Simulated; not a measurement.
# AlTlO2 (I-III-VI2 or I-V-VI2 ordering on rocksalt lattice): independent-particle optics

Aim: the dielectric function of AlTlO2 (I-III-VI2 or I-V-VI2 ordering on rocksalt lattice) in the independent-particle picture, and how it depends on the functional. Plan: optics with PBE on 8×8×6; optics with r2SCAN on 8×8×6; optics with LDA on 8×8×6.

Computed with an electronic-structure code (plane waves, PAW; no local fields, no excitons, unless a step's input says otherwise).

1 further run of the same task is left out (it didn't finish).

## 1. The starting structure

The structure is tetragonal, space group P4/mmm (No. 123). Conventional cell: a = 3.395 Å, b = 3.395 Å, c = 4.892 Å, α = 90.00°, β = 90.00°, γ = 90.00°. Around Tl (site symmetry 4/mmm) lie 6 O at 2.40 to 2.45 Å. O (site symmetry 4/mmm) is surrounded by 4 Al at 2.40 Å and 2 Tl at 2.45 Å. Al (site symmetry 4/mmm) is surrounded by 6 O at 2.40 to 2.45 Å. O (site symmetry 4/mmm) is surrounded by 4 Tl at 2.40 Å and 2 Al at 2.45 Å.

As a file:

```xyz
4
Lattice="3.3950 0.0000 0.0000 0.0000 3.3950 0.0000 0.0000 0.0000 4.8915" Properties=species:S:1:pos:R:3 pbc="T T T"
Tl    0.0000    0.0000    0.0000
O     0.0000    0.0000    2.4458
Al    1.6975    1.6975    2.4458
O     1.6975    1.6975    0.0000
```

The cell was relaxed beforehand with r2SCAN; those runs aren't shown. No run includes spin-orbit coupling, which matters for Tl.

## 2. Optics, PBE

input.yaml

```yaml
crystal:
  lattice:
    - [3.394971646, 0.0, 0.0]
    - [0.0, 3.394971646, 0.0]
    - [0.0, 0.0, 4.8915014821]
  atoms:
    - { symbol: Tl, position: [0.0, 0.0, 0.0] }
    - { symbol: O, position: [0.0, 0.0, 0.5] }
    - { symbol: Al, position: [0.5, 0.5, 0.5] }
    - { symbol: O, position: [0.5, 0.5, 0.0] }
kpoints:
  mp_grid: { grid: [8, 8, 6] }
hamiltonian:
  xc: pbe
scf:
  occupations: { method: fermi_dirac, width: 0.02 }
output:
  optics: { e_range: [0, 12], de: 0.05, sigma: 0.1, bands: auto }
```

Launch:

```console
$ dft run input.yaml --threads 4 --pin off --max-ram 3686MiB --backend cpu --events-out ev --progress --plain --runs-dir out
```

Output:

```text
Warning: RAYON_NUM_THREADS=4 ignored (pool sized by the plan → 4); use --threads N
Engine: dft, x86_64-unknown-linux-gnu
Pseudopotentials: kind: paw
Pseudopotential: Tl, paw, valence charge 13, recommended cutoff 420 eV (normal), Tl.paw
Pseudopotential: O, paw, valence charge 6, recommended cutoff 420 eV (normal), O.paw
Pseudopotential: Al, paw, valence charge 3, recommended cutoff 420 eV (normal), Al.paw
Functional definition: PBE
  parameter kappa = 0.804
  parameter beta = 0.06672455060314922
  exchange = pbe_x(kappa = kappa, mu = beta*pi^2/3)
  correlation = pbe_c(beta = beta)
Crystal: 4 atoms, lattice volume = 56.379 Å³
Basis set: ecut = 420 eV, 1093 PW (Γ)
Bands: 18, of which v1, the nominal top of the filled ones, is band 14 counted from 1 (13 counted from 0)
Symmetry: 16 space group operations
Space group: P4/mmm (ITA 123), of the structure as read, at distance tolerance 3.8e-5 Å
k-points: 60 of 384
Non-local potential: Tl, projectors of the file, l = 0: 2, l = 1: 2, l = 2: 2, l = 3: 1
Non-local potential: O, projectors of the file, l = 0: 2, l = 1: 2, l = 2: 1
Non-local potential: Al, projectors of the file, l = 0: 2, l = 1: 2, l = 2: 1
PAW form: soft (Blöchl's): semilocal exchange-correlation on the pseudo side does not see the compensation charge
PAW one-centre angular grid: Tl, 590 points (default); XC on 64 Gauss nodes
PAW one-centre angular grid: O, 110 points (default); XC on 64 Gauss nodes
PAW one-centre angular grid: Al, 110 points (default); XC on 64 Gauss nodes
Initial density: superposition of atomic densities (neutral atoms: chi_scale 0, normalization atom), corrected by the library's trained network
Initial wavefunctions: pseudopotential atomic-orbital guess
Functional: x = pbe(κ = 0.804, μ = 0.2195149727645171), c = pbe(β = 0.06672455060314922)
SCF iter   1: F=—  HF=-13114.014364 eV  |F-HF|=—  |Δ(HF+E_count)|=         —  Δρ=3.90e-3  dr2=1.13e-2  ethr=1.77e-3  ⟨swp⟩=6.0  Hψ=5375  notcnv=0
preconditioner: auto → Kerker (q_TF=auto, 2.428 Å⁻¹)  [metal: Δε(μ)=0.014 eV  Ē_g=12.364 eV  σ=0.020 eV  W_gap=0.17  n_scr=14 (ndim 8)  ℏωp=26.2 eV  f_vac=0.000  D(μ)=2.65/eV (n_scr^D=20)]
SCF iter   2: F=—  HF=-13114.013846 eV  |F-HF|=—  |Δ(HF+E_count)|=   5.18e-4  Δρ=1.84e-3  dr2=3.07e-3  ethr=4.02e-5  ⟨swp⟩=2.1  Hψ=1939  notcnv=0  defer=8
SCF iter   3: F=—  HF=-13114.013475 eV  |F-HF|=—  |Δ(HF+E_count)|=   3.71e-4  Δρ=4.62e-4  dr2=2.03e-4  ethr=1.09e-5  ⟨swp⟩=2.4  Hψ=1584  notcnv=0  defer=8
SCF iter   4: F=—  HF=-13114.013453 eV  |F-HF|=—  |Δ(HF+E_count)|=   2.21e-5  Δρ=9.41e-5  dr2=5.44e-6  ethr=7.24e-7  ⟨swp⟩=2.3  Hψ=1516  notcnv=0  defer=8
SCF iter   5: F=—  HF=-13114.013456 eV  |F-HF|=—  |Δ(HF+E_count)|=   2.49e-6  Δρ=2.64e-5  dr2=4.55e-7  ethr=1.94e-8  ⟨swp⟩=2.2  Hψ=1599  notcnv=0  defer=8
SCF iter   6: F=—  HF=-13114.013456 eV  |F-HF|=—  |Δ(HF+E_count)|=   4.92e-7  Δρ=5.48e-6  dr2=4.28e-8  ethr=1.62e-9  ⟨swp⟩=2.7  Hψ=1862  notcnv=0  defer=8
SCF iter   7: F=—  HF=-13114.013456 eV  |F-HF|=—  |Δ(HF+E_count)|=   4.94e-9  Δρ=1.52e-6  dr2=2.89e-9  ethr=1.53e-10  ⟨swp⟩=1.8  Hψ=1509  notcnv=0  defer=8
SCF iter   8: F=—  HF=-13114.013456 eV  |F-HF|=—  |Δ(HF+E_count)|=  2.44e-10  Δρ=3.27e-7  dr2=6.02e-11  ethr=1.03e-11  ⟨swp⟩=1.5  Hψ=1166  notcnv=0  defer=8
SCF iter   9: F=-13114.013456 eV  HF=-13114.013456 eV  |F-HF|=1.09e-11  |Δ(HF+E_count)|=  7.28e-12  Δρ=9.10e-8  dr2=6.97e-12  ethr=1.00e-12  ⟨swp⟩=3.1  Hψ=2398  notcnv=0
the search or the solves at the SCF's close seem to have found levels that the self-consistency loop had missed (the run counts 1). By its estimate they hold under 1e-12 electrons; where the run keeps them, the occupations were computed again with them
SCF 1 converged in 9 iterations: F = -13114.013456 eV  dr2 = 6.97e-12
NSCF: frozen V_eff on 60 k-points
Optics k sum: 0 of 60 k-points
[...]
output.optics: what the bands over the 69 summed would add to eps1, eps2 and the energy-loss function is held between a lower and an upper bound (6 Lanczos steps). eps1, eps2 and their loss function (loss_summed_bands) are given on every row as the summed bands alone make them. Along an axis, on a row where the two bounds hold the loss function to about 1 % of the greater of itself and 0.5 % of |1/eps|, its cell (loss_completed) is given, with the completed eps1 and eps2 that it is formed of (a cell that is left empty reads nan in the table and null in the record). The two bounds hold it so along every axis on all 240 rows up to 12.000 eV. The run works to bound the rows up to 34.019 eV and no higher ones: a peak of the loss function over that energy may be left empty with no warning. To have the run work for it, set output.optics.bands.spectra_wanted_up_to to a higher energy. perfect_screening_sum, loss_f_sum_n_eff and, beside carriers, perfect_screening_limit are those of loss_summed_bands: over the bounded function the two sums would run over rows that are not all bounded, and lack what the bands left out lay past the top of the energy grid. Bounded is said of the bands left out alone, which are those that the basis at basis.ecutwfc holds: it says nothing of that cutoff, of the k-point mesh, of what the sum inside its cells errs by (eps2_relative_error), of the factors of all_electron_strengths, nor of how far the SCF is converged. The bands left out are taken at the k-points, and what their mean over the points' cells stands off that by is in neither bound: the run's estimate of it, which the test of a row counts in, is 0.15 % of |eps| at the most among the values given; where the mean stood off by over 0.5 % the points' spread read 0.1 to 3 times that
SCF converged after 9 iterations
Free energy (F): -13114.013456 eV
Harris-Foulkes:  -13114.013456 eV  (|F-HF|=1.09e-11)
Internal energy: -13114.010473 eV  (E = F + TS)
E sigma→0 (E₀):  -13114.011965 eV
Entropy (-TS):   -0.002983 eV (-0.746 meV/atom)
Fermi energy:    10.259086 eV
--- Per-component energies (eV) ---
  E_band       = 31.098590
  E_kinetic    = 705.362966
  E_local      = -1679.804262  (includes V_loc(G=0)·N_el)
  E_nonlocal   = 424.654343
  E_hartree    = 644.804703
  E_xc         = -416.157754
  E_vxc        = -357.252973  (∫ρ·V_xc dr)
  E_paw        = -10949.366679  (= ΣΔE_a)
  E_vpaw       = -351.475591  (= ΣTr[D̂ρ^β])
  E_aug_tail   = 0.004621  (compensation charges beyond the density's cutoff)
  E_ewald      = -1843.508411
  E_smearing   = -0.002983  (= −TS)
  E_closure    = -0.000000  (closes the sum)
  Σ components = -13114.013456   (vs F -13114.013456, Δ=0.00e0)
--- Band table (eV; the first three rows and the last of 60) ---
  k-point 0: bands = ["-9.4287", "-8.7603", "-1.5381", "-1.0025", "-1.0025", "-0.8943", "-0.6543", "3.2927", "4.9329", "5.3614", "5.3614", "6.3515", "6.3515", "6.4492", "8.0078", "14.6666", "15.4475", "17.8542"]
  k-point 1: bands = ["-9.3724", "-8.7889", "-1.5375", "-1.0117", "-1.0117", "-0.8942", "-0.8305", "3.2837", "4.4873", "5.4405", "5.4405", "6.2982", "6.2982", "7.1831", "8.3814", "14.4545", "15.4556", "17.8296"]
  k-point 2: bands = ["-9.2287", "-8.8768", "-1.5361", "-1.1586", "-1.0300", "-1.0300", "-0.8939", "3.3146", "3.9234", "5.6472", "5.6472", "6.1430", "6.1430", "8.4137", "9.1256", "14.1417", "15.4727", "17.1848"]
  k-point 59: bands = ["-8.7746", "-8.5448", "-1.3076", "-1.3076", "-1.2385", "-0.6532", "-0.3067", "4.2572", "4.2572", "4.3241", "4.3241", "4.5565", "4.6521", "10.1855", "10.6825", "14.6019", "14.7809", "14.7809"]
```

Run time: 62 s. Hardware: 4 threads of Intel Xeon 6975P-C (Granite Rapids), shared host; peak memory 0.99 GiB.

From the head of optics.tsv:

```
# eps2_relative_error = 0.0006
# drude_weight_relative_error = 0.0168
# drude_damping_ev = 0e0
# drude_plasma_energy_squared_ev2(xx yy zz xy xz yz) = 35.934466 35.934466 31.552422 0.000000 0.000000 0.000000
# drude_plasma_energy_ev(xx yy zz) = 5.994536 5.994536 5.617154
# f_sum_n_eff(xx yy zz) = 26.902159 26.902159 26.938294 of n_electrons = 28.000000
# n_bands = 69
# n_bands_set_by = photon_energy
# valid_up_to_ev = 45.769555
```

The dielectric function from optics.tsv (yy equals xx), one row in 8 (narrow peaks fall between the rows):

```csv
E (eV),ε₂ xx,ε₂ zz,ε₁ xx,ε₁ zz
0.05,0.34,43.19,-14360.00,-12568.00
0.45,13.31,0.83,-163.60,-152.22
0.85,2.26,0.25,-48.75,-38.65
1.25,0.35,0.15,-18.56,-14.49
1.65,0.05,0.02,-8.04,-5.44
2.05,0.01,0.02,-2.44,-0.78
2.45,0.03,0.03,1.08,2.30
2.85,0.98,0.44,4.59,5.83
3.25,3.25,4.14,5.86,6.90
3.65,5.25,6.65,6.18,5.80
4.05,6.74,6.62,5.54,3.88
4.45,7.66,6.22,2.77,3.45
4.85,7.05,6.65,1.54,2.38
5.25,6.15,6.76,0.63,1.87
5.65,4.46,4.29,0.05,0.60
6.05,4.33,5.16,1.35,2.27
6.45,4.70,4.99,0.78,0.60
6.85,3.92,3.98,0.65,0.67
7.25,3.64,3.98,0.24,0.76
7.65,3.09,3.81,0.63,0.62
8.05,2.99,3.46,0.97,0.48
8.45,2.81,2.90,1.04,0.32
8.85,2.90,2.42,1.91,1.33
9.25,3.51,2.74,2.46,2.04
9.65,4.94,4.45,2.20,2.15
10.05,6.74,5.82,-0.43,1.92
10.45,4.09,5.95,-2.00,-0.53
10.85,3.34,3.73,-1.51,-2.77
11.25,2.80,2.32,-1.76,-2.00
11.65,1.89,1.73,-1.70,-1.49
```

Tallest peaks of ε₂ (mean of the periodic axes): 16.9 at 0.10 eV, 11.1 at 0.55 eV, 7.5 at 4.25 eV. The bands are partly filled, so the low end hangs on the mesh and the damping.

## 3. Optics, r2SCAN

input.yaml, as its differences from that of step 2:

```diff
@@ -13,3 +13,3 @@
 hamiltonian:
-  xc: pbe
+  xc: r2scan
 scf:
```

Launch:

```console
$ dft run input.yaml --threads 4 --pin off --max-ram 3686MiB --backend cpu --events-out ev --progress --plain --runs-dir out
```

Output:

```text
Warning: RAYON_NUM_THREADS=4 ignored (pool sized by the plan → 4); use --threads N
[... 2 set-up lines as earlier in the session ...]
Pseudopotential: Tl, paw, valence charge 13, recommended cutoff 500 eV (meta_gga), Tl.paw
Pseudopotential: O, paw, valence charge 6, recommended cutoff 500 eV (meta_gga), O.paw
Pseudopotential: Al, paw, valence charge 3, recommended cutoff 500 eV (meta_gga), Al.paw
Functional definition: r2SCAN
  parameter k0 = 0.174
  parameter k1 = 0.065
  parameter a1 = 4.9479
  exchange = r2scan_x(k0 = k0, k1 = k1, a1 = a1)
  correlation = r2scan_c
Crystal: 4 atoms, lattice volume = 56.379 Å³
Basis set: ecut = 500 eV, 1433 PW (Γ), exchange–correlation on 100×100×144 points (64 copies of the dense FFT grid, shifted against one another)
Bands: 18, of which v1, the nominal top of the filled ones, is band 14 counted from 1 (13 counted from 0)
[... 2 set-up lines as earlier in the session ...]
k-points: 60 of 384
[... 4 set-up lines as earlier in the session ...]
PAW frozen core: Tl, regenerated for the run's functional (the file was generated under x = pbe(κ = 0.804, μ = 0.2195149727645171), c = pbe(β = 0.06672455060314922))
PAW frozen core: O, regenerated for the run's functional (the file was generated under x = pbe(κ = 0.804, μ = 0.2195149727645171), c = pbe(β = 0.06672455060314922))
PAW frozen core: Al, regenerated for the run's functional (the file was generated under x = pbe(κ = 0.804, μ = 0.2195149727645171), c = pbe(β = 0.06672455060314922))
PAW one-centre angular grid: Tl, 590 points (default); XC on 160 Gauss nodes
PAW one-centre angular grid: O, 302 points (default); XC on 160 Gauss nodes
PAW one-centre angular grid: Al, 302 points (default); XC on 160 Gauss nodes
[... 2 set-up lines as earlier in the session ...]
Functional: x = r2scan, c = r2scan; τ floored in thin density (d = 2e-4 eV/Å³)
SCF iter   1: F=—  HF=-13133.482679 eV  |F-HF|=—  |Δ(HF+E_count)|=         —  Δρ=1.46e-2  dr2=1.95e-1  dr2_τ=9.26e-2  ethr=1.77e-3  ⟨swp⟩=6.1  Hψ=5429  notcnv=0
preconditioner: auto → none  [insulator: Δε(μ)=0.058 eV  Ē_g=13.356 eV  σ=0.020 eV  W_gap=0.52  n_scr=14 (ndim 8)  ℏωp=26.2 eV  f_vac=0.000  D(μ)=1.42/eV (n_scr^D=6)  ε∞_Penn≈4.8]
SCF iter   2: F=—  HF=-13133.521918 eV  |F-HF|=—  |Δ(HF+E_count)|=   3.92e-2  Δρ=1.45e-2  dr2=1.50e-1  dr2_τ=1.43e-2  ethr=6.96e-4  ⟨swp⟩=2.6  Hψ=2496  notcnv=0  defer=7
SCF iter   3: F=—  HF=-13133.502977 eV  |F-HF|=—  |Δ(HF+E_count)|=   1.89e-2  Δρ=7.85e-3  dr2=4.21e-2  dr2_τ=3.74e-3  ethr=5.35e-4  ⟨swp⟩=2.0  Hψ=1567  notcnv=0  defer=7
SCF iter   4: F=—  HF=-13133.497373 eV  |F-HF|=—  |Δ(HF+E_count)|=   5.60e-3  Δρ=2.48e-3  dr2=2.78e-3  dr2_τ=1.85e-4  ethr=1.50e-4  ⟨swp⟩=2.0  Hψ=1734  notcnv=0  defer=8
SCF iter   5: F=—  HF=-13133.497187 eV  |F-HF|=—  |Δ(HF+E_count)|=   1.86e-4  Δρ=1.36e-3  dr2=5.48e-4  dr2_τ=1.15e-4  ethr=9.91e-6  ⟨swp⟩=2.0  Hψ=1625  notcnv=0  defer=8
SCF iter   6: F=—  HF=-13133.497120 eV  |F-HF|=—  |Δ(HF+E_count)|=   6.70e-5  Δρ=4.02e-4  dr2=7.53e-5  dr2_τ=4.09e-6  ethr=1.96e-6  ⟨swp⟩=2.5  Hψ=1687  notcnv=0  defer=8
SCF iter   7: F=—  HF=-13133.497114 eV  |F-HF|=—  |Δ(HF+E_count)|=   5.37e-6  Δρ=1.18e-4  dr2=8.53e-6  dr2_τ=4.14e-7  ethr=2.69e-7  ⟨swp⟩=2.0  Hψ=1419  notcnv=0  defer=8
SCF iter   8: F=—  HF=-13133.497115 eV  |F-HF|=—  |Δ(HF+E_count)|=   6.92e-7  Δρ=1.77e-5  dr2=1.24e-7  dr2_τ=7.94e-9  ethr=3.05e-8  ⟨swp⟩=2.3  Hψ=1409  notcnv=0  defer=8
SCF iter   9: F=—  HF=-13133.497113 eV  |F-HF|=—  |Δ(HF+E_count)|=   2.32e-6  Δρ=6.76e-6  dr2=4.43e-8  dr2_τ=1.86e-9  ethr=4.42e-10  ⟨swp⟩=2.1  Hψ=1812  notcnv=0  defer=8
SCF iter  10: F=—  HF=-13133.497113 eV  |F-HF|=—  |Δ(HF+E_count)|=   5.09e-9  Δρ=1.97e-6  dr2=3.59e-9  dr2_τ=3.57e-11  ethr=1.58e-10  ⟨swp⟩=1.0  Hψ=1074  notcnv=0  defer=8
SCF iter  11: F=—  HF=-13133.497113 eV  |F-HF|=—  |Δ(HF+E_count)|=  3.69e-10  Δρ=3.01e-7  dr2=7.91e-11  dr2_τ=9.10e-13  ethr=1.28e-11  ⟨swp⟩=1.5  Hψ=1135  notcnv=0  defer=8
SCF iter  12: F=-13133.497113 eV  HF=-13133.497113 eV  |F-HF|=1.27e-11  |Δ(HF+E_count)|=  2.18e-11  Δρ=3.43e-8  dr2=3.63e-13  dr2_τ=6.24e-14  ethr=1.00e-12  ⟨swp⟩=3.5  Hψ=2605  notcnv=0
SCF 1 converged in 12 iterations: F = -13133.497113 eV  dr2 = 3.63e-13
NSCF: frozen V_eff on 60 k-points
Optics k sum: 0 of 60 k-points
[...]
output.optics: what the bands over the 69 summed would add to eps1, eps2 and the energy-loss function is held between a lower and an upper bound (7 Lanczos steps). eps1, eps2 and their loss function (loss_summed_bands) are given on every row as the summed bands alone make them. Along an axis, on a row where the two bounds hold the loss function to about 1 % of the greater of itself and 0.5 % of |1/eps|, its cell (loss_completed) is given, with the completed eps1 and eps2 that it is formed of (a cell that is left empty reads nan in the table and null in the record). The two bounds hold it so along every axis on all 240 rows up to 12.000 eV. The run works to bound the rows up to 34.019 eV and no higher ones: a peak of the loss function over that energy may be left empty with no warning. To have the run work for it, set output.optics.bands.spectra_wanted_up_to to a higher energy. perfect_screening_sum, loss_f_sum_n_eff and, beside carriers, perfect_screening_limit are those of loss_summed_bands: over the bounded function the two sums would run over rows that are not all bounded, and lack what the bands left out lay past the top of the energy grid. Bounded is said of the bands left out alone, which are those that the basis at basis.ecutwfc holds: it says nothing of that cutoff, of the k-point mesh, of what the sum inside its cells errs by (eps2_relative_error), of the factors of all_electron_strengths, nor of how far the SCF is converged. The bands left out are taken at the k-points, and what their mean over the points' cells stands off that by is in neither bound: the run's estimate of it, which the test of a row counts in, is 0.12 % of |eps| at the most among the values given; where the mean stood off by over 0.5 % the points' spread read 0.1 to 3 times that
SCF converged after 12 iterations
Free energy (F): -13133.497113 eV
Harris-Foulkes:  -13133.497113 eV  (|F-HF|=1.27e-11)
Internal energy: -13133.493932 eV  (E = F + TS)
E sigma→0 (E₀):  -13133.495523 eV
Entropy (-TS):   -0.003180 eV (-0.795 meV/atom)
Fermi energy:    10.342107 eV
--- Per-component energies (eV) ---
  E_band       = 16.626627
  E_kinetic    = 708.569510
  E_local      = -1687.220393  (includes V_loc(G=0)·N_el)
  E_nonlocal   = 423.206881
  E_hartree    = 651.070629
  E_xc         = -399.620053
  E_vxc        = -396.326087  (∫ρ·V_xc dr)
  E_paw        = -10986.909775  (= ΣΔE_a)
  E_vpaw       = -360.665934  (= ΣTr[D̂ρ^β])
  E_aug_tail   = 0.001908  (compensation charges beyond the density's cutoff)
  E_vtau       = 26.919493  (kinetic-family band-sum trace: ∫τ·v_τ [+ j·A + Jᵃ·Aᵃ] dr)
  E_ewald      = -1843.508411
  E_core_change = 0.915771  (= ΣΔE_core)
  E_smearing   = -0.003180  (= −TS)
  E_closure    = 0.000000  (closes the sum)
  Σ components = -13133.497113   (vs F -13133.497113, Δ=0.00e0)
--- Band table (eV; the first three rows and the last of 60) ---
  k-point 0: bands = ["-10.7127", "-10.0553", "-2.0619", "-1.5450", "-1.5450", "-1.4038", "-1.1894", "2.9600", "4.8988", "4.9919", "4.9919", "6.0257", "6.0257", "6.1053", "8.0612", "15.0538", "15.8720", "18.3484"]
  k-point 1: bands = ["-10.6568", "-10.0857", "-2.0613", "-1.5547", "-1.5547", "-1.4037", "-1.3643", "2.9702", "4.3296", "5.0731", "5.0731", "5.9708", "5.9708", "6.9645", "8.4298", "14.8144", "15.8811", "18.3189"]
  k-point 2: bands = ["-10.5114", "-10.1791", "-2.0601", "-1.6897", "-1.5738", "-1.5738", "-1.4034", "3.0385", "3.6837", "5.2835", "5.2835", "5.8129", "5.8129", "8.2903", "9.1540", "14.4476", "15.9001", "17.6048"]
  k-point 59: bands = ["-10.0199", "-9.9153", "-1.8455", "-1.8455", "-1.7707", "-1.1907", "-0.8376", "3.8728", "3.8728", "4.0186", "4.0186", "4.3111", "4.3119", "10.1465", "10.8511", "14.8531", "15.1827", "15.1827"]
```

Run time: 66 s. Hardware: 4 threads of Intel Xeon 6975P-C (Granite Rapids), shared host; peak memory 1.2 GiB.

optics.tsv begins:

```
# eps2_relative_error = 0.0008
# drude_weight_relative_error = 0.0503
# drude_damping_ev = 0e0
# drude_plasma_energy_squared_ev2(xx yy zz xy xz yz) = 37.383305 37.383305 30.342458 0.000000 0.000000 0.000000
# drude_plasma_energy_ev(xx yy zz) = 6.114189 6.114189 5.508399
# f_sum_n_eff(xx yy zz) = 28.132950 28.132950 28.178207 of n_electrons = 28.000000
# n_bands = 69
# n_bands_set_by = photon_energy
# valid_up_to_ev = 47.507581
```

The dielectric function from optics.tsv (yy equals xx), one row in 15 (narrow peaks fall between the rows):

```tsv
E (eV)	ε₂ xx	ε₂ zz	ε₁ xx	ε₁ zz
0.05	0.11	29.55	-14942.00	-12062.00
0.80	6.65	0.72	-59.89	-45.55
1.55	0.42	0.08	-11.52	-7.84
2.30	0.02	0.02	-1.56	0.16
3.05	0.30	0.07	3.45	4.50
3.80	3.75	5.48	5.93	6.14
4.55	5.98	5.66	4.07	3.08
5.30	6.19	4.95	1.58	2.65
6.05	4.39	4.76	0.07	0.58
6.80	3.81	4.62	1.57	0.97
7.55	4.03	3.96	0.42	0.81
8.30	2.84	3.34	0.79	0.44
9.05	2.52	2.66	1.00	0.37
9.80	2.73	2.38	1.99	1.84
10.55	5.56	4.32	1.85	1.88
11.30	3.71	5.49	-1.44	-0.20
```

Tallest peaks of ε₂ (mean of the periodic axes): 20.9 at 0.15 eV, 10.6 at 0.65 eV, 6.4 at 4.90 eV. The bands are partly filled, so the low end hangs on the mesh and the damping.

[end of part 1 of 2]
